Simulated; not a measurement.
# Cu3H: one candidate structure

Where does Cu3H go from the start given, Cu3Au (L1_2) type (Pm-3m, No. 221)?

Method: DFT PBE, scalar-relativistic, plane waves, PAW.

### 1 The starting structure

The structure is cubic, space group Pm-3m (No. 221). Conventional cell: a = 3.514 Å, b = 3.514 Å, c = 3.514 Å, α = 90.00°, β = 90.00°, γ = 90.00°. Cu (site symmetry 4/mmm) is surrounded by 8 Cu at 2.48 Å and 4 H at 2.48 Å. H (site symmetry m-3m) is surrounded by 12 Cu at 2.48 Å.

As a file:

```xyz
4
Lattice="3.5142 0.0000 0.0000 0.0000 3.5142 0.0000 0.0000 0.0000 3.5142" Properties=species:S:1:pos:R:3 pbc="T T T"
Cu    0.0000    1.7571    1.7571
Cu    1.7571    0.0000    1.7571
Cu    1.7571    1.7571    0.0000
H     0.0000    0.0000    0.0000
```

### 2 Probe: one point at the start

input.yaml reads:

```yaml
crystal:
  lattice:
    - [3.5142363836, 0.0, 0.0]
    - [0.0, 3.5142363836, 0.0]
    - [0.0, 0.0, 3.5142363836]
  atoms:
    - { symbol: Cu, position: [0.0, 0.5, 0.5] }
    - { symbol: Cu, position: [0.5, 0.0, 0.5] }
    - { symbol: Cu, position: [0.5, 0.5, 0.0] }
    - { symbol: H, position: [0.0, 0.0, 0.0] }
basis:
  ecutwfc: 420
kpoints:
  mp_grid: { grid: [6, 6, 6] }
hamiltonian:
  xc: pbe
scf:
  occupations: { method: gaussian, width: 0.1 }
  lower_state_search: "off"
output:
  forces: true
  stress: true
  eigenvalues: true
```

Run with:

```console
dft run input.yaml --threads 1 --pin off --max-ram 2560MiB --backend cpu --events-out ev --progress --plain --runs-dir out
```

Output, shortened:

```text
[...]
SCF converged after 7 iterations
Free energy (F): -19889.607778 eV
[...]
E sigma→0 (E₀):  -19889.606522 eV
Entropy (-TS):   -0.002511 eV (-0.628 meV/atom)
Fermi energy:    13.863367 eV
[...]
--- Forces (eV/Å), atoms counted from 1 ---
  atom   1  Cu     0.00000000     0.00000000     0.00000000
  atom   2  Cu     0.00000000    -0.00000000    -0.00000000
  atom   3  Cu     0.00000000     0.00000000     0.00000000
  atom   4  H     -0.00000000    -0.00000000     0.00000000
[...]
--- Stress (GPa, compression-positive) ---
       -2.722974       0.000000       0.000000
        0.000000      -2.722974       0.000000
        0.000000      -0.000000      -2.722974
  P = ⅓ Tr σ = -2.7230 GPa (-27.230 kbar)
--- Band table (eV; the first three rows and the last of 20) ---
[...]
```

Wall time 1.9 s (1 thread of Arm Neoverse V1, shared host); peak memory 0.29 GiB.

From the probe: pressure -2.7 GPa, largest force 0.00 eV/Å, gap on this mesh none (metal). The gap decides the next run's mesh: 14×14×14 points.

### 3 The relaxation

Changes to input.yaml since step 2:

```diff
@@ -13,3 +13,3 @@
 kpoints:
-  mp_grid: { grid: [6, 6, 6] }
+  mp_grid: { grid: [14, 14, 14] }
 hamiltonian:
@@ -18,3 +18,2 @@
   occupations: { method: gaussian, width: 0.1 }
-  lower_state_search: "off"
 output:
@@ -23 +22,6 @@
   eigenvalues: true
+relax:
+  adjacent_minimum: "off"
+  f_tol: 0.01
+  max_steps: 80
+  cell: { stress_tol: 0.05 }
```

Run with:

```console
dft run input.yaml --threads 1 --pin off --max-ram 2560MiB --backend cpu --events-out ev --progress --plain --runs-dir out
```

Output:

```text
Warning: RAYON_NUM_THREADS=1 ignored (pool sized by the plan → 1); use --threads N
Engine: dft, aarch64-unknown-linux-gnu
Pseudopotentials: kind: paw
Pseudopotential: Cu, paw, valence charge 19, recommended cutoff 420 eV (normal), Cu.paw
Pseudopotential: H, paw, valence charge 1, recommended cutoff 420 eV (normal), H.paw
Functional definition: PBE
  parameter kappa = 0.804
  parameter beta = 0.06672455060314922
  exchange = pbe_x(kappa = kappa, mu = beta*pi^2/3)
  correlation = pbe_c(beta = beta)
Crystal: 4 atoms, lattice volume = 43.400 Å³
Basis set: ecut = 420 eV, 847 PW (Γ), exchange–correlation on 48×48×48 points (8 copies of the dense FFT grid, shifted against one another)
Bands: 35, of which v1, the nominal top of the filled ones, is band 29 counted from 1 (28 counted from 0)
Symmetry: 48 space group operations
Space group: Pm-3m (ITA 221), of the structure as read, at distance tolerance 3.5e-5 Å
k-points: 120 of 2744
Non-local potential: Cu, projectors of the file, l = 0: 3, l = 1: 2, l = 2: 3, l = 3: 1
Non-local potential: H, projectors of the file, l = 0: 2, l = 1: 1
PAW form: soft (Blöchl's): semilocal exchange-correlation on the pseudo side does not see the compensation charge
PAW one-centre angular grid: Cu, 590 points (default); XC on 64 Gauss nodes
PAW one-centre angular grid: H, 110 points (default); XC on 64 Gauss nodes
Initial density: superposition of atomic densities (neutral atoms: chi_scale 0, normalization atom), corrected by the library's trained network
Initial wavefunctions: pseudopotential atomic-orbital guess
Functional: x = pbe(κ = 0.804, μ = 0.2195149727645171), c = pbe(β = 0.06672455060314922)
SCF iter   1: F=—  HF=-19889.631223 eV  |F-HF|=—  |Δ(HF+E_count)|=         —  Δρ=2.91e-3  dr2=2.38e-3  ethr=1.77e-3  ⟨swp⟩=5.2  Hψ=13668  notcnv=0
preconditioner: auto → Kerker (q_TF=auto, 2.863 Å⁻¹)  [metal: Δε(μ)=0.019 eV  Ē_g=8.914 eV  σ=0.100 eV  W_gap=0.11  n_scr=18 (ndim 8)  ℏωp=32.9 eV  f_vac=0.000  D(μ)=0.91/eV (n_scr^D=6)]
SCF iter   2: F=—  HF=-19889.631312 eV  |F-HF|=—  |Δ(HF+E_count)|=   8.89e-5  Δρ=1.84e-3  dr2=1.07e-3  ethr=4.11e-6  ⟨swp⟩=2.0  Hψ=7200  notcnv=0
SCF iter   3: F=—  HF=-19889.631236 eV  |F-HF|=—  |Δ(HF+E_count)|=   7.63e-5  Δρ=4.86e-4  dr2=8.15e-5  ethr=1.85e-6  ⟨swp⟩=2.0  Hψ=5351  notcnv=0
SCF iter   4: F=—  HF=-19889.631189 eV  |F-HF|=—  |Δ(HF+E_count)|=   4.72e-5  Δρ=2.64e-4  dr2=1.77e-5  ethr=1.41e-7  ⟨swp⟩=2.0  Hψ=5969  notcnv=0
SCF iter   5: F=—  HF=-19889.631186 eV  |F-HF|=—  |Δ(HF+E_count)|=   2.98e-6  Δρ=5.15e-5  dr2=8.73e-7  ethr=3.05e-8  ⟨swp⟩=2.0  Hψ=5996  notcnv=0
SCF iter   6: F=-19889.631186 eV  HF=-19889.631186 eV  |F-HF|=6.85e-9  |Δ(HF+E_count)|=   1.59e-8  Δρ=1.06e-5  dr2=4.24e-8  ethr=1.72e-10  ⟨swp⟩=5.6  Hψ=16937  notcnv=0
SCF 1 converged in 6 iterations: F = -19889.631186 eV  dr2 = 4.24e-8
relax step   1: F+E_penalty+E_count = -19889.63118567 eV  Δ(F+E_penalty+E_count) = +0.000e0 eV  max|allowed force component| = 6.132e-29 eV/Å  Δτ_max = 0.0000 Å  P = -2.715 GPa  Ω = 43.400 Å³  (6 SCF iters, dr2 threshold 1.00e-7 eV, accepted)
Crystal: 4 atoms, lattice volume = 42.851 Å³
Initial density: handed on by an earlier stage of this run
Initial wavefunctions: those handed on with the density
iter 1 solved again at ethr=9.72e-6 eV; its pass at ethr=3.10e-3 eV (dr2=5.64e-3 eV) is discarded
SCF iter   1: F=—  HF=-19889.639790 eV  |F-HF|=—  |Δ(HF+E_count)|=         —  Δρ=4.45e-3  dr2=5.54e-3  ethr=9.72e-6  ⟨swp⟩=1.1  Hψ=17908  notcnv=0
preconditioner: auto → Kerker (q_TF=auto, 2.869 Å⁻¹)  [metal: Δε(μ)=0.008 eV  Ē_g=8.978 eV  σ=0.100 eV  W_gap=0.05  n_scr=18 (ndim 8)  ℏωp=33.1 eV  f_vac=0.000  D(μ)=0.92/eV (n_scr^D=6)]
SCF iter   2: F=—  HF=-19889.638838 eV  |F-HF|=—  |Δ(HF+E_count)|=   9.52e-4  Δρ=9.08e-4  dr2=3.54e-4  ethr=9.56e-6  ⟨swp⟩=2.5  Hψ=5951  notcnv=0
SCF iter   3: F=—  HF=-19889.638669 eV  |F-HF|=—  |Δ(HF+E_count)|=   1.69e-4  Δρ=6.43e-4  dr2=1.73e-4  ethr=6.10e-7  ⟨swp⟩=2.3  Hψ=6138  notcnv=0
SCF iter   4: F=—  HF=-19889.638639 eV  |F-HF|=—  |Δ(HF+E_count)|=   2.95e-5  Δρ=1.45e-4  dr2=5.36e-6  ethr=2.98e-7  ⟨swp⟩=2.1  Hψ=5591  notcnv=0
iter 5 did not close the SCF: its close was put off for the readings that it lacked (scf_convergence_deferred on its scf_iter line)
SCF iter   5: F=-19889.638647 eV  HF=-19889.638647 eV  |F-HF|=1.45e-8  |Δ(HF+E_count)|=   7.36e-6  Δρ=2.57e-5  dr2=2.89e-7  ethr=9.24e-9  ⟨swp⟩=2.3  Hψ=7010  notcnv=0
SCF iter   6: F=-19889.638647 eV  HF=-19889.638647 eV  |F-HF|=2.09e-9  |Δ(HF+E_count)|=   2.00e-8  Δρ=6.85e-6  dr2=1.40e-8  ethr=4.98e-10  ⟨swp⟩=2.2  Hψ=13110  notcnv=0
SCF 2 converged in 6 iterations: F = -19889.638647 eV  dr2 = 1.40e-8
relax step   2: F+E_penalty+E_count = -19889.63864662 eV  Δ(F+E_penalty+E_count) = -7.461e-3 eV  max|allowed force component| = 7.425e-29 eV/Å  Δτ_max = 0.0000 Å  P = -1.323 GPa  Ω = 42.851 Å³  energy of the carried Pulay correction = +5.064e-4 eV  (6 SCF iters, dr2 threshold 4.00e-7 eV, accepted)
Crystal: 4 atoms, lattice volume = 42.341 Å³
Basis set: ecut = 420 eV, 799 PW (Γ), exchange–correlation on 48×48×48 points (8 copies of the dense FFT grid, shifted against one another)
iter 1 solved again at ethr=8.62e-6 eV; its pass at ethr=3.10e-3 eV (dr2=5.00e-3 eV) is discarded
SCF iter   1: F=—  HF=-19889.642160 eV  |F-HF|=—  |Δ(HF+E_count)|=         —  Δρ=4.21e-3  dr2=4.90e-3  ethr=8.62e-6  ⟨swp⟩=1.0  Hψ=17776  notcnv=0
preconditioner: auto → Kerker (q_TF=auto, 2.875 Å⁻¹)  [metal: Δε(μ)=0.032 eV  Ē_g=9.069 eV  σ=0.100 eV  W_gap=0.18  n_scr=18 (ndim 8)  ℏωp=33.3 eV  f_vac=0.000  D(μ)=0.91/eV (n_scr^D=6)]
SCF iter   2: F=—  HF=-19889.641317 eV  |F-HF|=—  |Δ(HF+E_count)|=   8.44e-4  Δρ=8.57e-4  dr2=3.12e-4  ethr=8.44e-6  ⟨swp⟩=2.5  Hψ=5997  notcnv=0
SCF iter   3: F=—  HF=-19889.641168 eV  |F-HF|=—  |Δ(HF+E_count)|=   1.48e-4  Δρ=6.10e-4  dr2=1.54e-4  ethr=5.39e-7  ⟨swp⟩=2.3  Hψ=6145  notcnv=0
SCF iter   4: F=—  HF=-19889.641142 eV  |F-HF|=—  |Δ(HF+E_count)|=   2.59e-5  Δρ=1.40e-4  dr2=4.85e-6  ethr=2.66e-7  ⟨swp⟩=2.1  Hψ=5628  notcnv=0
iter 5 did not close the SCF: its close was put off for the readings that it lacked (scf_convergence_deferred on its scf_iter line)
SCF iter   5: F=-19889.641149 eV  HF=-19889.641149 eV  |F-HF|=1.93e-8  |Δ(HF+E_count)|=   6.64e-6  Δρ=2.49e-5  dr2=2.78e-7  ethr=8.36e-9  ⟨swp⟩=2.3  Hψ=7048  notcnv=0
SCF iter   6: F=-19889.641149 eV  HF=-19889.641149 eV  |F-HF|=2.16e-9  |Δ(HF+E_count)|=   1.43e-8  Δρ=6.38e-6  dr2=1.19e-8  ethr=4.79e-10  ⟨swp⟩=2.2  Hψ=12868  notcnv=0
SCF 3 converged in 6 iterations: F = -19889.641149 eV  dr2 = 1.19e-8
relax step   3: F+E_penalty+E_count = -19889.64114907 eV  Δ(F+E_penalty+E_count) = -2.502e-3 eV  max|allowed force component| = 1.111e-28 eV/Å  Δτ_max = 0.0000 Å  P = +0.065 GPa  Ω = 42.341 Å³  energy of the carried Pulay correction = +9.818e-4 eV  (6 SCF iters, dr2 threshold 4.00e-7 eV, accepted)
Crystal: 4 atoms, lattice volume = 42.364 Å³
iter 1 solved again at ethr=1.52e-8 eV; its pass at ethr=3.10e-3 eV (dr2=8.81e-6 eV) is discarded
SCF iter   1: F=—  HF=-19889.641155 eV  |F-HF|=—  |Δ(HF+E_count)|=         —  Δρ=1.87e-4  dr2=9.65e-6  ethr=1.52e-8  ⟨swp⟩=2.3  Hψ=17102  notcnv=0
preconditioner: auto → Kerker (q_TF=auto, 2.875 Å⁻¹)  [metal: Δε(μ)=0.008 eV  Ē_g=9.090 eV  σ=0.100 eV  W_gap=0.05  n_scr=18 (ndim 8)  ℏωp=33.3 eV  f_vac=0.000  D(μ)=0.92/eV (n_scr^D=6)]
SCF iter   2: F=—  HF=-19889.641133 eV  |F-HF|=—  |Δ(HF+E_count)|=   2.27e-5  Δρ=3.52e-5  dr2=5.10e-7  ethr=1.52e-8  ⟨swp⟩=2.1  Hψ=5711  notcnv=0
SCF iter   3: F=—  HF=-19889.641132 eV  |F-HF|=—  |Δ(HF+E_count)|=   2.21e-7  Δρ=2.62e-5  dr2=2.78e-7  ethr=8.79e-10  ⟨swp⟩=2.4  Hψ=6041  notcnv=0
SCF iter   4: F=—  HF=-19889.641132 eV  |F-HF|=—  |Δ(HF+E_count)|=   4.31e-8  Δρ=5.86e-6  dr2=7.39e-9  ethr=4.79e-10  ⟨swp⟩=2.0  Hψ=5821  notcnv=0
iter 5 did not close the SCF: its close was put off for the readings that it lacked (scf_convergence_deferred on its scf_iter line)
SCF iter   5: F=-19889.641132 eV  HF=-19889.641132 eV  |F-HF|=1.20e-10  |Δ(HF+E_count)|=   1.21e-8  Δρ=9.97e-7  dr2=4.85e-10  ethr=1.27e-11  ⟨swp⟩=2.0  Hψ=7689  notcnv=0
SCF iter   6: F=-19889.641132 eV  HF=-19889.641132 eV  |F-HF|=3.64e-12  |Δ(HF+E_count)|=  2.55e-11  Δρ=2.38e-7  dr2=2.36e-11  ethr=1.00e-12  ⟨swp⟩=1.9  Hψ=10279  notcnv=0
SCF 4 converged in 6 iterations: F = -19889.641132 eV  dr2 = 2.36e-11
relax step   4: F+E_penalty+E_count = -19889.64113233 eV  Δ(F+E_penalty+E_count) = +1.674e-5 eV  max|allowed force component| = 1.307e-29 eV/Å  Δτ_max = 0.0000 Å  P = +0.001 GPa  Ω = 42.364 Å³  energy of the carried Pulay correction = +9.604e-4 eV  (6 SCF iters, dr2 threshold 1.05e-8 eV, accepted)
Initial wavefunctions: pseudopotential atomic-orbital guess (no wavefunctions were taken with the density)
iter 1 solved again at ethr=1.34e-9 eV; its pass at ethr=3.10e-3 eV (dr2=7.76e-7 eV) is discarded
SCF iter   1: F=—  HF=-19889.640158 eV  |F-HF|=—  |Δ(HF+E_count)|=         —  Δρ=6.88e-5  dr2=2.79e-7  ethr=1.34e-9  ⟨swp⟩=4.2  Hψ=27999  notcnv=0
preconditioner: auto → Kerker (q_TF=auto, 2.875 Å⁻¹)  [metal: Δε(μ)=0.009 eV  Ē_g=9.089 eV  σ=0.100 eV  W_gap=0.05  n_scr=18 (ndim 8)  ℏωp=33.3 eV  f_vac=0.000  D(μ)=0.92/eV (n_scr^D=6)]
SCF iter   2: F=—  HF=-19889.640138 eV  |F-HF|=—  |Δ(HF+E_count)|=   2.00e-5  Δρ=6.04e-5  dr2=7.77e-7  ethr=4.81e-10  ⟨swp⟩=2.0  Hψ=7692  notcnv=0
SCF iter   3: F=—  HF=-19889.640138 eV  |F-HF|=—  |Δ(HF+E_count)|=   1.03e-7  Δρ=2.02e-5  dr2=8.30e-8  ethr=4.81e-10  ⟨swp⟩=2.0  Hψ=5938  notcnv=0
SCF iter   4: F=—  HF=-19889.640138 eV  |F-HF|=—  |Δ(HF+E_count)|=   1.46e-8  Δρ=1.62e-6  dr2=6.81e-10  ethr=1.43e-10  ⟨swp⟩=2.0  Hψ=6253  notcnv=0
SCF iter   5: F=—  HF=-19889.640138 eV  |F-HF|=—  |Δ(HF+E_count)|=   3.61e-9  Δρ=5.38e-7  dr2=2.81e-11  ethr=1.17e-12  ⟨swp⟩=2.0  Hψ=7696  notcnv=0
SCF iter   6: F=-19889.640138 eV  HF=-19889.640138 eV  |F-HF|=3.64e-12  |Δ(HF+E_count)|=  7.64e-11  Δρ=8.07e-8  dr2=1.47e-12  ethr=1.00e-12  ⟨swp⟩=4.0  Hψ=13976  notcnv=0
SCF 5 converged in 6 iterations: F = -19889.640138 eV  dr2 = 1.47e-12
relax step   5: F+E_penalty+E_count = -19889.64013838 eV  Δ(F+E_penalty+E_count) = +9.940e-4 eV  max|allowed force component| = 1.740e-29 eV/Å  Δτ_max = 0.0000 Å  P = +0.015 GPa  Ω = 42.364 Å³  stress off target by 1.54e-2 GPa  SCF on the basis re-selected at this cell (its energy is not comparable with the rows above)  (6 SCF iters)
basis re-selected at this cell: Δ(F+E_penalty+E_count) = +9.940e-4 eV, ΔP = +0.015 GPa vs the last step (what re-selecting the basis moved, of the pressure what is left beyond the Pulay correction that the steps carried, after the strain that the cell walked since its last selection, with what the two solves' SCF thresholds leave and, on support functions, any second-order correction that the steps lacked; it is no measure of the basis error at this ecutwfc). This SCF's stress stands 1.54e-2 GPa from its target on what of the cell is left free (relax.cell.stress_tol is 5.00e-2 GPa) and its largest allowed force component is 1.74e-29 eV/Å (relax.f_tol is 1.00e-2 eV/Å): within both
SCF converged after 6 iterations
Free energy (F): -19889.640138 eV
Harris-Foulkes:  -19889.640138 eV  (|F-HF|=3.64e-12)
Internal energy: -19889.635544 eV  (E = F + TS)
E sigma→0 (E₀):  -19889.637841 eV
Entropy (-TS):   -0.004594 eV (-1.149 meV/atom)
Fermi energy:    14.488613 eV
--- Per-component energies (eV) ---
  E_band       = -1228.029418
  E_kinetic    = 911.108528
  E_local      = -13629.271120  (includes V_loc(G=0)·N_el)
  E_nonlocal   = 1175.669420
  E_hartree    = 6017.211401
  E_xc         = -275.580869
  E_vxc        = -355.613008  (∫ρ·V_xc dr)
  E_paw        = -4993.513586  (= ΣΔE_a)
  E_vpaw       = -1364.345841  (= ΣTr[D̂ρ^β])
  E_aug_tail   = -0.000105  (compensation charges beyond the density's cutoff)
  E_ewald      = -9095.259214
  E_smearing   = -0.004594  (= −TS)
  E_closure    = -0.000000  (closes the sum)
  Σ components = -19889.640138   (vs F -19889.640138, Δ=0.00e0)
--- Forces (eV/Å), atoms counted from 1 ---
  atom   1  Cu     0.00000000    -0.00000000     0.00000000
  atom   2  Cu     0.00000000    -0.00000000     0.00000000
  atom   3  Cu    -0.00000000     0.00000000     0.00000000
  atom   4  H      0.00000000     0.00000000    -0.00000000
  max |Σ_I F_I| component: 3.14e-29 eV/Å
--- Stress (GPa, compression-positive) ---
        0.015449       0.000000       0.000000
        0.000000       0.015449       0.000000
        0.000000       0.000000       0.015449
  P = ⅓ Tr σ = 0.0154 GPa (0.154 kbar)
--- Band table (eV; the first three rows and the last of 120) ---
  k-point 0: bands = ["-98.5982", "-98.5753", "-98.5753", "-56.0337", "-56.0337", "-56.0337", "-55.9345", "-55.9345", "-55.9345", "-55.9139", "-55.9139", "-55.9139", "4.4663", "8.5638", "9.8347", "9.8347", "9.8347", "9.9739", "9.9739", "11.6993", "11.6993", "11.6993", "12.1595", "12.1595", "12.5447", "12.7015", "12.7015", "12.7015", "16.3528", "16.7821", "16.7821", "16.7821", "21.8472", "21.8472", "28.8606"]
  k-point 1: bands = ["-98.5979", "-98.5756", "-98.5753", "-56.0331", "-56.0331", "-56.0326", "-55.9347", "-55.9347", "-55.9346", "-55.9152", "-55.9144", "-55.9144", "4.5310", "8.5851", "9.8440", "9.8524", "9.8524", "9.9706", "10.0055", "11.6875", "11.6875", "11.6892", "12.1359", "12.1600", "12.5252", "12.6277", "12.6277", "12.7015", "15.6264", "16.9170", "16.9170", "17.1532", "21.8711", "22.2967", "27.9539"]
  k-point 2: bands = ["-98.5972", "-98.5763", "-98.5753", "-56.0311", "-56.0311", "-56.0290", "-55.9353", "-55.9353", "-55.9347", "-55.9190", "-55.9157", "-55.9157", "4.7241", "8.6418", "9.8706", "9.9057", "9.9057", "9.9554", "10.0978", "11.6506", "11.6506", "11.6604", "12.0671", "12.1609", "12.4372", "12.4372", "12.4678", "12.7016", "14.5464", "17.2938", "17.2938", "17.3830", "21.9442", "23.3961", "27.0600"]
  k-point 119: bands = ["-98.5829", "-98.5829", "-98.5829", "-56.0920", "-55.9891", "-55.9891", "-55.9891", "-55.9520", "-55.9520", "-55.8968", "-55.8968", "-55.8968", "8.2795", "9.3230", "9.3230", "9.3230", "10.8791", "10.8791", "10.8791", "11.6316", "11.6316", "11.6316", "11.9691", "11.9691", "12.5458", "12.5458", "12.5458", "12.9098", "14.1655", "14.4830", "14.4830", "14.4830", "18.0832", "18.0832", "18.0832"]
--- Relaxed structure (4 steps of the walk, 4 accepted, 1 SCFs on fresh bases) ---
  F+E_penalty+E_count = -19889.64013838 eV   max|allowed force component| = 1.740e-29 eV/Å   (the final SCF, on the basis selected at the relaxed cell)
  cell:  # Å, volume = 42.3640 Å³
    - [3.4860394262602137, -4.473774766649516e-34, 6.219148778750448e-35]
    - [-4.473774766649516e-34, 3.4860394262602137, 1.6049416203226965e-35]
    - [6.219148778750448e-35, 0.0, 3.4860394262602137]
  atoms:
    - { symbol: Cu, position: [-3.9960997625441464e-36, 0.5, 0.5] }
    - { symbol: Cu, position: [0.5, 1.2844606378214577e-36, 0.5] }
    - { symbol: Cu, position: [0.5, 0.5, 1.427178487931288e-37] }
    - { symbol: H, position: [1.6555270446620107e-35, -1.8553320325370928e-36, -1.2844606379419263e-36] }
```

Wall time 46 s (1 thread of Arm Neoverse V1, shared host); peak memory 0.41 GiB.

The steps of the relaxation:

| step | E - E(step 1) (eV/cell) | largest force component (eV/Å) | pressure (GPa) | volume (Å³) |
| --- | --- | --- | --- | --- |
| 1 | 0.0000 | 0.0000 | -2.71 | 43.40 |
| 2 | -0.0075 | 0.0000 | -1.32 | 42.85 |
| 3 | -0.0100 | 0.0000 | 0.06 | 42.34 |
| 4 | -0.0099 | 0.0000 | 0.00 | 42.36 |
| 5 | -0.0090 | 0.0000 | 0.02 | 42.36 |

Step 1 is the start. Step 5 repeats the geometry before it on a plane-wave basis chosen anew for that cell, so its energy need not be comparable with the rows above.

|  | before | after | change |
| --- | --- | --- | --- |
| a (Å) | 3.514 | 3.486 | -0.8 % |
| b (Å) | 3.514 | 3.486 | -0.8 % |
| c (Å) | 3.514 | 3.486 | -0.8 % |
| volume (Å³/atom) | 10.85 | 10.59 | -2.4 % |
| shortest distance (Å) | 2.485 | 2.465 | -0.8 % |
| space group (0.01 Å) | Pm-3m | Pm-3m | same |

The run keeps the 48 symmetry operations of the start, so it could not have lowered the symmetry.

### 4 Changing settings: occupations.method methfessel_paxton, occupations.width 0.005, eigensolver.kind davidson

Changes to input.yaml since step 3:

```diff
@@ -17,7 +17,8 @@
 scf:
-  occupations: { method: gaussian, width: 0.1 }
+  occupations: { method: methfessel_paxton, width: 0.005 }
+  eigensolver: { kind: davidson }
 output:
   forces: true
+  eigenvalues: true
   stress: true
-  eigenvalues: true
 relax:
```

Run with:

```console
dft run input.yaml --threads 1 --pin off --max-ram 2560MiB --backend cpu --events-out ev --progress --plain --runs-dir out
```

Output, shortened:

```text
Warning: RAYON_NUM_THREADS=1 ignored (pool sized by the plan → 1); use --threads N
[...]
[... 4 set-up lines as earlier in the session ...]
[...]
Crystal: 4 atoms, lattice volume = 43.400 Å³
Basis set: ecut = 420 eV, 847 PW (Γ), exchange–correlation on 48×48×48 points (8 copies of the dense FFT grid, shifted against one another)
Bands: 35, of which v1, the nominal top of the filled ones, is band 29 counted from 1 (28 counted from 0)
[... 2 set-up lines as earlier in the session ...]
k-points: 120 of 2744
[...]
SCF iter   1: F=—  HF=-19889.628822 eV  |F-HF|=—  |Δ(HF+E_count)|=         —  Δρ=2.94e-3  dr2=2.39e-3  ethr=1.77e-3  ⟨swp⟩=7.4  Hψ=18069  notcnv=0
[...]
  atom   4  H     -0.00000000     0.00000000    -0.00000000
[...]
--- Stress (GPa, compression-positive) ---
       -0.022832       0.000000      -0.000000
        0.000000      -0.022832      -0.000000
       -0.000000      -0.000000      -0.022832
  P = ⅓ Tr σ = -0.0228 GPa (-0.228 kbar)
--- Band table (eV; the first three rows and the last of 120) ---
[...]
--- Relaxed structure (3 steps of the walk, 3 accepted, 1 SCFs on fresh bases) ---
  F+E_penalty+E_count = -19889.63756040 eV   max|allowed force component| = 3.247e-29 eV/Å   (the final SCF, on the basis selected at the relaxed cell)
  cell:  # Å, volume = 42.3446 Å³
    - [3.4855076648420926, -2.407412430484045e-34, -3.209883240645393e-35]
    - [-2.407412430484045e-34, 3.4855076648420926, 0.0]
    - [0.0, 0.0, 3.4855076648420926]
  atoms:
    - { symbol: Cu, position: [-1.9980498809003197e-36, 0.5, 0.5] }
    - { symbol: Cu, position: [0.5, 4.281535464427322e-37, 0.5] }
    - { symbol: Cu, position: [0.5, 0.5, 1.4271784866021287e-37] }
    - { symbol: H, position: [3.71066406541686e-36, -4.2815354661511e-37, -1.2844606379419262e-36] }
```

It took 54 s on 1 thread of Arm Neoverse V1, shared host; peak memory 0.38 GiB.

```tsv
run	ending	energy change	pressure (GPa)	gap (eV)	force (eV/Å)	cycles	time
step 3	converged	0	0.0	0.00	0.00	-	46 s
variant	converged	+0.1 meV/atom (σ→0)	0.0	0.00	0.00	24	54 s
```

Changing the smearing and solver hardly moves the energy: +0.1 meV/atom.

(Continued in part 2 of 2.)
